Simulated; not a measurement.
# CdSnO2: a closer look at a trial structure, part 2 of 3

The task, for CdSnO2: compute bands, density of states and charges, tighten the relaxation and test it by its phonons.

DFT PBE, scalar-relativistic, plane waves, PAW. The steps go on from the part before.

## (3) Tight relaxation for the response runs, on the response runs' mesh and smearing

The input, input.yaml:

```yaml
crystal:
  lattice:
    - [5.697813318, 0.0, -0.0150583052]
    - [0.0, 3.5109828803, 0.0]
    - [-1.2522554898, 0.0, 7.7779649903]
  atoms:
    - { symbol: Cd, position: [0.2813691929, 0.25, 0.3870015997] }
    - { symbol: Cd, position: [0.7186308071, 0.75, 0.6129984003] }
    - { symbol: Sn, position: [0.266247893, 0.25, 0.839444428] }
    - { symbol: Sn, position: [0.733752107, 0.75, 0.160555572] }
    - { symbol: O, position: [0.0909000228, 0.75, 0.7148102762] }
    - { symbol: O, position: [0.4959742418, 0.25, 0.6590170227] }
    - { symbol: O, position: [0.9090999772, 0.25, 0.2851897238] }
    - { symbol: O, position: [0.5040257582, 0.75, 0.3409829773] }
basis:
  ecutwfc: 420
kpoints:
  mp_grid: { grid: [6, 8, 4] }
hamiltonian:
  xc: pbe
scf:
  occupations: { method: fixed }
output:
  forces: true
  stress: true
  eigenvalues: true
relax:
  adjacent_minimum: "off"
  f_tol: 0.001
  max_steps: 60
  cell: { stress_tol: 0.01 }
```

Launch:

```
$ dft run input.yaml --threads 1 --pin off --max-ram 2048MiB --backend cpu --events-out ev --progress --plain --runs-dir out
```

Log:

```text
Warning: RAYON_NUM_THREADS=1 ignored (pool sized by the plan → 1); use --threads N
Engine: dft, x86_64-unknown-linux-gnu
Pseudopotentials: kind: paw
Pseudopotential: Cd, paw, valence charge 20, recommended cutoff 420 eV (normal), Cd.paw
Pseudopotential: Sn, paw, valence charge 14, recommended cutoff 420 eV (normal), Sn.paw
Pseudopotential: O, paw, valence charge 6, recommended cutoff 420 eV (normal), O.paw
Functional definition: PBE
  parameter kappa = 0.804
  parameter beta = 0.06672455060314922
  exchange = pbe_x(kappa = kappa, mu = beta*pi^2/3)
  correlation = pbe_c(beta = beta)
Crystal: 8 atoms, lattice volume = 155.531 Å³
Basis set: ecut = 420 eV, 3013 PW (Γ), exchange–correlation on 80×48×108 points (8 copies of the dense FFT grid, shifted against one another)
Bands: 56, of which v1, the nominal top of the filled ones, is band 46 counted from 1 (45 counted from 0)
Symmetry: 4 space group operations
Space group: P21/m (ITA 11), of the structure as read, at distance tolerance 5.4e-5 Å
k-points: 70 of 192
Non-local potential: Cd, projectors of the file, l = 0: 3, l = 1: 2, l = 2: 2, l = 3: 1
Non-local potential: Sn, projectors of the file, l = 0: 2, l = 1: 2, l = 2: 2, l = 3: 2
Non-local potential: O, projectors of the file, l = 0: 2, l = 1: 2, l = 2: 1
PAW form: soft (Blöchl's): semilocal exchange-correlation on the pseudo side does not see the compensation charge
PAW one-centre angular grid: Cd, 590 points (default); XC on 64 Gauss nodes
PAW one-centre angular grid: Sn, 590 points (default); XC on 64 Gauss nodes
PAW one-centre angular grid: O, 110 points (default); XC on 64 Gauss nodes
Initial density: superposition of atomic densities (neutral atoms: chi_scale 0, normalization atom), corrected by the library's trained network
Initial wavefunctions: pseudopotential atomic-orbital guess
Functional: x = pbe(κ = 0.804, μ = 0.2195149727645171), c = pbe(β = 0.06672455060314922)
SCF iter   1: F=—  HF=-30826.011183 eV  |F-HF|=—  |Δ(HF+E_count)|=         —  Δρ=2.72e-3  dr2=1.45e-2  ethr=1.77e-3  ⟨swp⟩=4.9  Hψ=12284  notcnv=0  defer=545
preconditioner: auto → Resta (q_TF=auto, 2.500 Å⁻¹)  ε∞=3.9  [insulator: Δε(μ)=1.130 eV  Ē_g=15.372 eV  n_scr=44 (ndim 8)  ℏωp=26.0 eV  f_vac=0.126  ε∞_Penn≈3.9]
SCF iter   2: F=—  HF=-30826.010707 eV  |F-HF|=—  |Δ(HF+E_count)|=   4.77e-4  Δρ=1.69e-3  dr2=3.08e-3  ethr=1.58e-5  ⟨swp⟩=2.1  Hψ=6660  notcnv=0  defer=560
SCF iter   3: F=—  HF=-30826.010668 eV  |F-HF|=—  |Δ(HF+E_count)|=   3.83e-5  Δρ=7.22e-4  dr2=8.47e-4  ethr=3.35e-6  ⟨swp⟩=2.0  Hψ=5179  notcnv=0  defer=560
SCF iter   4: F=—  HF=-30826.010852 eV  |F-HF|=—  |Δ(HF+E_count)|=   1.84e-4  Δρ=2.67e-4  dr2=1.60e-4  ethr=9.21e-7  ⟨swp⟩=2.0  Hψ=4530  notcnv=0  defer=560
SCF iter   5: F=—  HF=-30826.010930 eV  |F-HF|=—  |Δ(HF+E_count)|=   7.79e-5  Δρ=1.18e-4  dr2=2.66e-5  ethr=1.74e-7  ⟨swp⟩=2.1  Hψ=4838  notcnv=0  defer=376
SCF iter   6: F=—  HF=-30826.010971 eV  |F-HF|=—  |Δ(HF+E_count)|=   4.14e-5  Δρ=4.68e-5  dr2=3.57e-6  ethr=2.89e-8  ⟨swp⟩=2.0  Hψ=5474  notcnv=0  defer=264
SCF iter   7: F=—  HF=-30826.010975 eV  |F-HF|=—  |Δ(HF+E_count)|=   3.65e-6  Δρ=1.12e-5  dr2=2.37e-7  ethr=3.88e-9  ⟨swp⟩=2.0  Hψ=5096  notcnv=0  defer=265
SCF iter   8: F=-30826.010976 eV  HF=-30826.010976 eV  |F-HF|=1.66e-8  |Δ(HF+E_count)|=   4.49e-7  Δρ=3.34e-6  dr2=1.81e-8  ethr=1.09e-10  ⟨swp⟩=12.2  Hψ=19701  notcnv=0
SCF 1 converged in 8 iterations: F = -30826.010976 eV  dr2 = 1.81e-8
relax step   1: F+E_penalty+E_count = -30826.01097554 eV  Δ(F+E_penalty+E_count) = +0.000e0 eV  max|allowed force component| = 2.447e-3 eV/Å  Δτ_max = 0.0000 Å  P = -0.000 GPa  Ω = 155.531 Å³  (8 SCF iters, dr2 threshold 1.00e-7 eV, accepted)
Crystal: 8 atoms, lattice volume = 155.667 Å³
Basis set: ecut = 420 eV, 3015 PW (Γ), exchange–correlation on 80×48×108 points (8 copies of the dense FFT grid, shifted against one another)
Initial density: handed on by an earlier stage of this run
Initial wavefunctions: those handed on with the density
iter 1 solved again at ethr=4.43e-8 eV; its pass at ethr=3.10e-3 eV (dr2=4.08e-5 eV) is discarded
SCF iter   1: F=—  HF=-30826.010642 eV  |F-HF|=—  |Δ(HF+E_count)|=         —  Δρ=2.20e-4  dr2=4.12e-5  ethr=4.43e-8  ⟨swp⟩=3.0  Hψ=15176  notcnv=0  defer=550
preconditioner: auto → Resta (q_TF=auto, 2.499 Å⁻¹)  ε∞=3.8  [insulator: Δε(μ)=1.123 eV  Ē_g=15.369 eV  n_scr=46 (ndim 8)  ℏωp=25.9 eV  f_vac=0.128  ε∞_Penn≈3.8]
SCF iter   2: F=—  HF=-30826.010674 eV  |F-HF|=—  |Δ(HF+E_count)|=   3.29e-5  Δρ=1.08e-4  dr2=9.01e-6  ethr=4.43e-8  ⟨swp⟩=2.9  Hψ=6121  notcnv=0  defer=351
SCF iter   3: F=—  HF=-30826.010662 eV  |F-HF|=—  |Δ(HF+E_count)|=   1.24e-5  Δρ=5.18e-5  dr2=3.53e-6  ethr=9.80e-9  ⟨swp⟩=2.2  Hψ=5548  notcnv=0  defer=265
SCF iter   4: F=—  HF=-30826.010670 eV  |F-HF|=—  |Δ(HF+E_count)|=   8.18e-6  Δρ=1.35e-5  dr2=2.62e-7  ethr=3.83e-9  ⟨swp⟩=2.0  Hψ=5145  notcnv=0  defer=265
SCF iter   5: F=—  HF=-30826.010670 eV  |F-HF|=—  |Δ(HF+E_count)|=   3.77e-8  Δρ=7.67e-6  dr2=9.66e-8  ethr=2.85e-10  ⟨swp⟩=2.0  Hψ=5615  notcnv=0  defer=265
SCF iter   6: F=—  HF=-30826.010670 eV  |F-HF|=—  |Δ(HF+E_count)|=   6.73e-9  Δρ=2.45e-6  dr2=9.46e-9  ethr=1.05e-10  ⟨swp⟩=2.0  Hψ=5132  notcnv=0  defer=265
SCF iter   7: F=—  HF=-30826.010670 eV  |F-HF|=—  |Δ(HF+E_count)|=   4.58e-9  Δρ=7.82e-7  dr2=1.09e-9  ethr=1.03e-11  ⟨swp⟩=2.0  Hψ=4635  notcnv=0  defer=265
SCF iter   8: F=-30826.010670 eV  HF=-30826.010670 eV  |F-HF|=8.00e-11  |Δ(HF+E_count)|=   1.32e-9  Δρ=2.19e-7  dr2=8.09e-11  ethr=1.00e-12  ⟨swp⟩=9.9  Hψ=17716  notcnv=0
SCF 2 converged in 8 iterations: F = -30826.010670 eV  dr2 = 8.09e-11
relax step   2: F+E_penalty+E_count = -30826.01067026 eV  Δ(F+E_penalty+E_count) = +3.053e-4 eV  max|allowed force component| = 2.630e-3 eV/Å  Δτ_max = 0.0028 Å  P = +0.003 GPa  Ω = 155.667 Å³  energy of the carried Pulay correction = -3.182e-4 eV  (8 SCF iters, dr2 threshold 6.61e-10 eV, accepted)
Crystal: 8 atoms, lattice volume = 155.679 Å³
iter 1 solved again at ethr=2.00e-9 eV; its pass at ethr=3.10e-3 eV (dr2=1.84e-6 eV) is discarded
SCF iter   1: F=—  HF=-30826.010618 eV  |F-HF|=—  |Δ(HF+E_count)|=         —  Δρ=3.64e-5  dr2=1.81e-6  ethr=2.00e-9  ⟨swp⟩=3.0  Hψ=15948  notcnv=0  defer=265
preconditioner: auto → Resta (q_TF=auto, 2.499 Å⁻¹)  ε∞=3.9  [insulator: Δε(μ)=1.122 eV  Ē_g=15.368 eV  n_scr=46 (ndim 8)  ℏωp=25.9 eV  f_vac=0.128  ε∞_Penn≈3.9]
SCF iter   2: F=—  HF=-30826.010644 eV  |F-HF|=—  |Δ(HF+E_count)|=   2.64e-5  Δρ=1.72e-5  dr2=3.48e-7  ethr=1.97e-9  ⟨swp⟩=2.1  Hψ=6166  notcnv=0  defer=265
SCF iter   3: F=—  HF=-30826.010644 eV  |F-HF|=—  |Δ(HF+E_count)|=   2.10e-8  Δρ=4.24e-6  dr2=2.91e-8  ethr=3.78e-10  ⟨swp⟩=2.1  Hψ=6069  notcnv=0  defer=265
SCF iter   4: F=—  HF=-30826.010644 eV  |F-HF|=—  |Δ(HF+E_count)|=   8.16e-9  Δρ=3.29e-6  dr2=1.57e-8  ethr=3.16e-11  ⟨swp⟩=2.0  Hψ=5615  notcnv=0  defer=265
SCF iter   5: F=—  HF=-30826.010644 eV  |F-HF|=—  |Δ(HF+E_count)|=   1.77e-9  Δρ=8.91e-7  dr2=1.23e-9  ethr=1.71e-11  ⟨swp⟩=2.1  Hψ=5609  notcnv=0  defer=265
SCF iter   6: F=-30826.010644 eV  HF=-30826.010644 eV  |F-HF|=6.91e-11  |Δ(HF+E_count)|=  3.31e-10  Δρ=2.74e-7  dr2=1.17e-10  ethr=1.00e-12  ⟨swp⟩=8.4  Hψ=16980  notcnv=0
SCF 3 converged in 6 iterations: F = -30826.010644 eV  dr2 = 1.17e-10
relax step   3: F+E_penalty+E_count = -30826.01064449 eV  Δ(F+E_penalty+E_count) = +2.577e-5 eV  max|allowed force component| = 9.247e-4 eV/Å  Δτ_max = 0.0004 Å  P = +0.001 GPa  Ω = 155.679 Å³  energy of the carried Pulay correction = -3.471e-4 eV  (6 SCF iters, dr2 threshold 7.98e-10 eV, accepted)
[... 12 lines left out ...]
relax step   4: F+E_penalty+E_count = -30826.01095844 eV  Δ(F+E_penalty+E_count) = -3.140e-4 eV  max|allowed force component| = 9.230e-4 eV/Å  Δτ_max = 0.0000 Å  P = +0.004 GPa  Ω = 155.679 Å³  stress off target by 1.41e-2 GPa  SCF on the basis re-selected at this cell (its energy is not comparable with the rows above)  (7 SCF iters)
[... 12 lines left out ...]
relax step   5: F+E_penalty+E_count = -30826.01080213 eV  Δ(F+E_penalty+E_count) = +1.563e-4 eV  max|allowed force component| = 9.844e-4 eV/Å  Δτ_max = 0.0011 Å  P = +0.002 GPa  Ω = 155.746 Å³  energy of the carried Pulay correction = -1.617e-4 eV  (7 SCF iters, dr2 threshold 4.95e-10 eV, accepted)
[... 13 lines left out ...]
relax step   6: F+E_penalty+E_count = -30826.01072825 eV  Δ(F+E_penalty+E_count) = +7.388e-5 eV  max|allowed force component| = 9.006e-4 eV/Å  Δτ_max = 0.0006 Å  P = +0.000 GPa  Ω = 155.777 Å³  energy of the carried Pulay correction = -2.372e-4 eV  (9 SCF iters, accepted)
iter 1 solved again at ethr=7.57e-8 eV; its pass at ethr=3.10e-3 eV (dr2=6.97e-5 eV) is discarded
SCF iter   1: F=—  HF=-30826.010912 eV  |F-HF|=—  |Δ(HF+E_count)|=         —  Δρ=9.55e-6  dr2=9.93e-9  ethr=7.57e-8  ⟨swp⟩=3.6  Hψ=22032  notcnv=0  defer=559
eigensolver tolerance schedule: the retry pair's looser diagonalisation over-reported the residual by 7011.08 of it (diagonalisation noise at 0.21 of the residual, at the tolerance the schedule requests for it); recorded, not acted on — ethr = c·dr2/N_el stays at c = 1.0e-1
preconditioner: auto → Resta (q_TF=auto, 2.499 Å⁻¹)  ε∞=3.8  [insulator: Δε(μ)=1.124 eV  Ē_g=15.369 eV  n_scr=46 (ndim 8)  ℏωp=25.9 eV  f_vac=0.129  ε∞_Penn≈3.8]
SCF iter   2: F=—  HF=-30826.010952 eV  |F-HF|=—  |Δ(HF+E_count)|=   3.99e-5  Δρ=4.92e-6  dr2=4.08e-9  ethr=1.08e-11  ⟨swp⟩=3.7  Hψ=9485  notcnv=0  defer=538
SCF iter   3: F=—  HF=-30826.010953 eV  |F-HF|=—  |Δ(HF+E_count)|=   5.70e-7  Δρ=2.20e-6  dr2=1.61e-9  ethr=4.44e-12  ⟨swp⟩=2.0  Hψ=5587  notcnv=0  defer=538
SCF iter   4: F=—  HF=-30826.010953 eV  |F-HF|=—  |Δ(HF+E_count)|=   1.14e-7  Δρ=6.11e-7  dr2=5.93e-11  ethr=1.75e-12  ⟨swp⟩=2.0  Hψ=4747  notcnv=0  defer=538
SCF iter   5: F=—  HF=-30826.010953 eV  |F-HF|=—  |Δ(HF+E_count)|=   1.01e-8  Δρ=1.30e-7  dr2=2.23e-11  ethr=1.00e-12  ⟨swp⟩=1.0  Hψ=3655  notcnv=0  defer=538
SCF iter   6: F=-30826.010953 eV  HF=-30826.010953 eV  |F-HF|=7.28e-12  |Δ(HF+E_count)|=    0.00e0  Δρ=4.00e-8  dr2=1.22e-12  ethr=1.00e-12  ⟨swp⟩=12.3  Hψ=22083  notcnv=0
SCF 7 converged in 6 iterations: F = -30826.010953 eV  dr2 = 1.22e-12
relax step   7: F+E_penalty+E_count = -30826.01095277 eV  Δ(F+E_penalty+E_count) = -2.245e-4 eV  max|allowed force component| = 8.837e-4 eV/Å  Δτ_max = 0.0000 Å  P = +0.002 GPa  Ω = 155.777 Å³  stress off target by 3.13e-3 GPa  SCF on the basis re-selected at this cell (its energy is not comparable with the rows above)  (6 SCF iters)
basis re-selected at this cell: Δ(F+E_penalty+E_count) = -2.245e-4 eV, ΔP = +0.001 GPa vs the last step (what re-selecting the basis moved, of the pressure what is left beyond the Pulay correction that the steps carried, after the strain that the cell walked since its last selection, with what the two solves' SCF thresholds leave and, on support functions, any second-order correction that the steps lacked; it is no measure of the basis error at this ecutwfc). This SCF's stress stands 3.13e-3 GPa from its target on what of the cell is left free (relax.cell.stress_tol is 1.00e-2 GPa) and its largest allowed force component is 8.84e-4 eV/Å (relax.f_tol is 1.00e-3 eV/Å): within both
SCF converged after 6 iterations
Free energy (F): -30826.010953 eV
Harris-Foulkes:  -30826.010953 eV  (|F-HF|=7.28e-12)
Internal energy: -30826.010953 eV  (E = F + TS)
E sigma→0 (E₀):  -30826.010953 eV
Fermi energy:    7.481138 eV
--- Per-component energies (eV) ---
  E_band       = -1251.659903
  E_kinetic    = 2077.320704
  E_local      = -12490.009341  (includes V_loc(G=0)·N_el)
  E_nonlocal   = 198.740512
  E_hartree    = 5953.634876
  E_xc         = -1410.318902
  E_vxc        = -1007.105724  (∫ρ·V_xc dr)
  E_paw        = -17074.111371  (= ΣΔE_a)
  E_vpaw       = -1937.885436  (= ΣTr[D̂ρ^β])
  E_aug_tail   = 0.009598  (compensation charges beyond the density's cutoff)
  E_ewald      = -8081.277028
  E_smearing   = -0.000000  (= −TS)
  E_closure    = -0.000000  (closes the sum)
  Σ components = -30826.010953   (vs F -30826.010953, Δ=0.00e0)
--- Forces (eV/Å), atoms counted from 1 ---
  atom   1  Cd     0.00008139     0.00000000     0.00088368
  atom   2  Cd    -0.00008139    -0.00000000    -0.00088368
  atom   3  Sn     0.00002324     0.00000000     0.00020066
  atom   4  Sn    -0.00002324    -0.00000000    -0.00020066
  atom   5  O     -0.00011219     0.00000000     0.00036139
  atom   6  O      0.00023260    -0.00000000    -0.00056281
  atom   7  O      0.00011219    -0.00000000    -0.00036139
  atom   8  O     -0.00023260     0.00000000     0.00056281
  max |Σ_I F_I| component: 2.71e-20 eV/Å
--- Stress (GPa, compression-positive) ---
        0.000457       0.000000      -0.002295
        0.000000       0.003047      -0.000000
       -0.002295      -0.000000       0.001168
  P = ⅓ Tr σ = 0.0016 GPa (0.016 kbar)
--- Band table (eV; the first three rows and the last of 70) ---
  k-point 0: bands = ["-93.7276", "-93.7272", "-54.8619", "-54.8615", "-54.8315", "-54.8295", "-54.7647", "-54.7587", "-13.3665", "-13.3602", "-13.1297", "-13.1202", "-13.1119", "-13.0963", "-13.0152", "-13.0056", "-12.9839", "-12.9827", "-10.6263", "-10.4219", "-9.5893", "-9.4882", "-0.6224", "-0.2163", "-0.2159", "-0.1834", "-0.0485", "-0.0418", "0.1290", "0.2894", "0.4225", "0.4483", "1.2065", "1.5001", "3.5719", "3.9070", "4.0180", "4.0888", "4.3453", "4.7532", "4.8344", "5.7441", "5.8652", "5.9761", "6.1166", "7.2851", "8.7902", "9.8091", "9.9299", "12.0679", "12.2681", "12.5434", "14.3112", "14.3119", "14.6398", "15.8669"]
  k-point 1: bands = ["-93.7276", "-93.7272", "-54.8619", "-54.8615", "-54.8315", "-54.8295", "-54.7647", "-54.7587", "-13.3655", "-13.3610", "-13.1291", "-13.1210", "-13.1119", "-13.0963", "-13.0151", "-13.0056", "-12.9839", "-12.9827", "-10.6203", "-10.4283", "-9.5870", "-9.4907", "-0.5659", "-0.2201", "-0.2162", "-0.1842", "-0.1262", "-0.0487", "0.1477", "0.2895", "0.4208", "0.4480", "1.1924", "1.5893", "3.2021", "3.9444", "4.1039", "4.1430", "4.3300", "4.8008", "5.1101", "5.7378", "5.8641", "6.0282", "6.1168", "7.0041", "8.8755", "9.3254", "10.6377", "11.7626", "12.2609", "12.6181", "13.9553", "14.3561", "14.6887", "15.7952"]
  k-point 2: bands = ["-93.7276", "-93.7272", "-54.8619", "-54.8615", "-54.8315", "-54.8295", "-54.7647", "-54.7587", "-13.3636", "-13.3629", "-13.1283", "-13.1220", "-13.1119", "-13.0963", "-13.0150", "-13.0057", "-12.9839", "-12.9827", "-10.6140", "-10.4350", "-9.5845", "-9.4934", "-0.4794", "-0.2554", "-0.2163", "-0.2028", "-0.1841", "-0.0488", "0.1594", "0.2897", "0.4193", "0.4476", "1.1858", "1.6811", "2.9678", "3.9006", "4.1213", "4.2294", "4.3124", "4.7671", "5.5197", "5.7119", "5.8630", "6.1171", "6.2870", "6.4502", "8.9016", "9.2538", "11.0017", "11.5451", "12.2085", "12.9385", "13.2686", "14.4054", "14.7616", "15.7191"]
  k-point 69: bands = ["-93.7273", "-93.7273", "-54.8614", "-54.8614", "-54.8346", "-54.8346", "-54.7613", "-54.7613", "-13.3608", "-13.3608", "-13.2299", "-13.2299", "-13.0591", "-13.0591", "-13.0281", "-13.0281", "-12.9798", "-12.9798", "-9.8910", "-9.8910", "-9.6332", "-9.6332", "-0.2370", "-0.2370", "-0.0246", "-0.0246", "0.0658", "0.0658", "0.2789", "0.2789", "0.3877", "0.3877", "0.7676", "0.7676", "2.8464", "2.8464", "4.1865", "4.1865", "4.5661", "4.5661", "4.9885", "4.9885", "5.7957", "5.7957", "6.7154", "6.7154", "9.5647", "9.5647", "11.8948", "11.8948", "12.2435", "12.2435", "13.9265", "13.9265", "14.4969", "14.4969"]
--- Relaxed structure (5 steps of the walk, 5 accepted, 2 SCFs on fresh bases) ---
  F+E_penalty+E_count = -30826.01095277 eV   max|allowed force component| = 8.837e-4 eV/Å   (the final SCF, on the basis selected at the relaxed cell)
  cell:  # Å, volume = 155.7766 Å³
    - [5.696963297278562, -3.765104797223317e-19, -0.01675395765617846]
    - [-2.28331124156303e-19, 3.5107861185739178, 1.3901782537222145e-18]
    - [-1.2543457487087526, 3.1611338106258073e-18, 7.792201471351603]
  atoms:
    - { symbol: Cd, position: [0.2813352996651019, 0.25000000000000006, 0.3872010932041541] }
    - { symbol: Cd, position: [0.7186647003348983, 0.7500000000000001, 0.612798906795846] }
    - { symbol: Sn, position: [0.2664559656480415, 0.25000000000000006, 0.8389402529258702] }
    - { symbol: Sn, position: [0.7335440343519587, 0.7500000000000001, 0.16105974707412993] }
    - { symbol: O, position: [0.09095102592263071, 0.7500000000000001, 0.7145557426886785] }
    - { symbol: O, position: [0.4960526937331939, 0.25000000000000006, 0.6587789002197799] }
    - { symbol: O, position: [0.9090489740773692, 0.25000000000000006, 0.2854442573113219] }
    - { symbol: O, position: [0.5039473062668061, 0.7500000000000001, 0.3412210997802202] }
```

Run time: 2.2 min. Hardware: 1 thread of Intel Xeon 6975P-C (Granite Rapids), shared host; peak memory 0.76 GiB.

Relaxation path:

| step | energy from step 1 (eV/cell) | largest force component (eV/Å) | pressure (GPa) | volume (Å³) |
| --- | --- | --- | --- | --- |
| 1 | 0.0000 | 0.0024 | 0.00 | 155.53 |
| 2 | 0.0003 | 0.0026 | 0.00 | 155.67 |
| 3 | 0.0003 | 0.0009 | 0.00 | 155.68 |
| 4 | 0.0000 | 0.0009 | 0.00 | 155.68 |
| 5 | 0.0002 | 0.0010 | 0.00 | 155.75 |
| 6 | 0.0002 | 0.0009 | 0.00 | 155.78 |
| 7 | 0.0000 | 0.0009 | 0.00 | 155.78 |

Step 1 is the start. Steps 4, 7 each repeat the geometry before them on a plane-wave basis chosen anew, so the energy can jump there without any move.

|  | before | after | change |
| --- | --- | --- | --- |
| a (Å) | 5.698 | 5.697 | 0.0 % |
| b (Å) | 3.511 | 3.511 | 0.0 % |
| c (Å) | 7.878 | 7.893 | +0.2 % |
| β (°) | 99.30 | 99.31 | 0.0 % |
| volume (Å³/atom) | 19.44 | 19.47 | +0.2 % |
| shortest distance (Å) | 2.082 | 2.082 | 0.0 % |
| space group (0.01 Å) | P2_1/m | P2_1/m | same |

Forces and stress were held to the start's 4 operations: a distortion of lower symmetry was not tested.

(Continued in part 3 of 3.)
